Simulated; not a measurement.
Working through a rigid scan of one bond length of AlFH₄SeSn, SMILES [F][SnH]([AlH2])[SeH]

Computed with an electronic-structure code through its Python package.

Typed at the interpreter:
```pycon
>>> import dft as az
>>> import numpy as np
>>> geometry = (
...     az.Crystal.molecule()
...     .atom("F", (-2.1767, 0.7505, 0.3042))
...     .atom("Sn", (-0.6121, -0.035, -0.3984))
...     .atom("Al", (1.4728, 1.1964, 0.5898))
...     .atom("Se", (-0.4844, -2.4814, 0.2729))
...     .atom("H", (-0.5844, 0.0873, -2.1612))
...     .atom("H", (2.9732, 0.7261, 0.2008))
...     .atom("H", (1.3416, 2.4201, 1.6166))
...     .atom("H", (-1.8377, -2.7212, -0.4806))
... )
>>> symbols = [site.symbol for site in geometry.cartesian_sites]
>>> start = np.array([site.position_ang for site in geometry.cartesian_sites])
>>> axis = (start[5] - start[2]) / np.linalg.norm(start[5] - start[2])
>>> moving = [5]
>>> lengths, energies = [1.425, 1.49, 1.555, 1.62, 1.685, 1.749, 1.814, 1.911], []
>>> for length in lengths:
...     xyz = start.copy()
...     xyz[moving] += (length - np.linalg.norm(start[5] - start[2])) * axis
...     point = az.Crystal.molecule()
...     for symbol, xyz in zip(symbols, xyz):
...         point = point.atom(symbol, xyz.tolist())
...     calc = point.calculation()
...     calc = calc.basis(gaussian="def2-SVP")
...     calc = calc.functional("pbe")
...     r = calc.run().report
...     energies.append(r["free_energy_ev"])
...     print(f"r = {length:6.3f} A  E = {energies[-1]:.5f} eV  <S^2> = {abs(r['mean_field']['state']['spin_squared']):.3f}")
...
r =  1.425 A  E = -80531.74168 eV  <S^2> = 0.000
r =  1.490 A  E = -80531.90208 eV  <S^2> = 0.000
r =  1.555 A  E = -80531.98032 eV  <S^2> = 0.000
r =  1.620 A  E = -80531.99455 eV  <S^2> = 0.000
r =  1.685 A  E = -80531.95931 eV  <S^2> = 0.000
r =  1.749 A  E = -80531.88758 eV  <S^2> = 0.000
r =  1.814 A  E = -80531.78624 eV  <S^2> = 0.000
r =  1.911 A  E = -80531.59695 eV  <S^2> = 0.000
>>> # quartic fit about the minimum
>>> fit = np.polynomial.Polynomial.fit(lengths, np.array(energies) - min(energies), 4).convert()
>>> roots = [r.real for r in fit.deriv().roots() if abs(r.imag) < 1e-9 and fit.deriv(2)(r.real) > 0]
>>> r_e = min(roots, key=lambda r: abs(r - lengths[int(np.argmin(energies))]))
>>> print(f"minimum of the fit at {r_e:.4f} A, force constant {fit.deriv(2)(r_e):.2f} eV/A^2")
minimum of the fit at 1.6037 A, force constant 12.52 eV/A^2
```

Notes:
- Total energies depend on the basis set; only differences at equal settings carry meaning.
- The rest of the molecule is held rigid at a force-field or estimated start geometry, and the basis set is modest; single-reference methods fail as a bond breaks.
- def2 sets replace the cores of elements past krypton by effective core potentials.
- The orbitals are restricted, so S² is zero by construction.
- Timing: 26 s on 1 thread of Arm Neoverse V1, with other jobs on the host, peak memory 0.22 GiB.

(Lines on the test bed's own set-up are left out of the output.)
